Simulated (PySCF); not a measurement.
**BeAt+: from the state search to spectroscopic constants**

The task here is to estimate one member of a computed series from the others.

Method: Be def2-TZVP, At def2-TZVP with ECP60, scalar-relativistic core potentials; program: PySCF 2.14.0.

Set-up of the first run:

A driver script around PySCF takes these settings:

| Property | Result |
| --- | --- |
| atoms | Be, At |
| charge | 1 |
| basis | Be def2-TZVP, At def2-TZVP with ECP60 |
| Hamiltonian | scalar-relativistic core potentials |
| basis functions | 69 |
| electrons treated | 28 |
| masses in u | 9.0122, 209.9871 |
| levels | PBE0, PBE, r²SCAN, M06-2X, MN15, BP86, CAM-B3LYP, HF, MP2, SCS-MP2, CCSD, CCSD(T) |
| grid | 80 radial by 434 angular points |
| occupations | held fixed by the projection of orbital angular momentum |
| dissociation limit | Be + At+, each in its ground configuration |
| starting distance in angstrom | 2.485 |
| values of 2S to try | 0, 2 |

Among the steps run: The job; The PBE0 curve of the state that the search chose; Higher solutions at PBE0; PBE; r²SCAN; M06-2X (hybrid meta-GGA); MN15; BP86; CAM-B3LYP; RHF (mean field); Correlated methods on the Hartree–Fock reference.

One of the session's tables, all rows but one given; the rest of the session is left out.

It belongs to the step «The curves together». Energy (eV) from each level's lowest point:

| R (Å) | RHF | RHF-MP2 | RHF-SCS-MP2 | RHF-CCSD | RHF-CCSD(T) |
| --- | --- | --- | --- | --- | --- |
| 1.865 | 1.100 | 1.082 | 1.103 | n/a | n/a |
| 1.951 | 0.509 | 0.492 | 0.509 | 0.516 | 0.530 |
| 2.038 | 0.172 | 0.160 | 0.171 | 0.177 | 0.184 |
| 2.103 | ? | ? | ? | ? | ? |
| 2.168 | 0.000 | 0.000 | 0.000 | 0.000 | 0.000 |
| 2.233 | 0.019 | 0.028 | 0.021 | 0.016 | 0.013 |
| 2.320 | 0.118 | 0.143 | 0.126 | 0.111 | 0.105 |
| 2.428 | 0.322 | 0.373 | 0.339 | 0.309 | 0.302 |
| 2.558 | 0.634 | 0.722 | 0.664 | 0.612 | 0.605 |
| 2.732 | 1.092 | 1.233 | 1.138 | n/a | n/a |

Q: Estimate the row for R (Å) = 2.103 from the others.

Worked estimate for «RHF». A straight line through the neighbours (2.038, 0.172) and (2.168, 0.000) gives 0.172 + (0.000 − 0.172) × (2.103 − 2.038) / (2.168 − 2.038) = 0.086; a parabola fitted to 4 rows on both sides gives 0.041.

The run gave: RHF: 0.045; RHF-MP2: 0.038; RHF-SCS-MP2: 0.044; RHF-CCSD: 0.047; RHF-CCSD(T): 0.051. In «RHF» the line misses by +0.041 and the parabola by -0.004.

State 2 has its PBE0 minimum 1.47 eV higher. The other levels ran on the lowest alone.
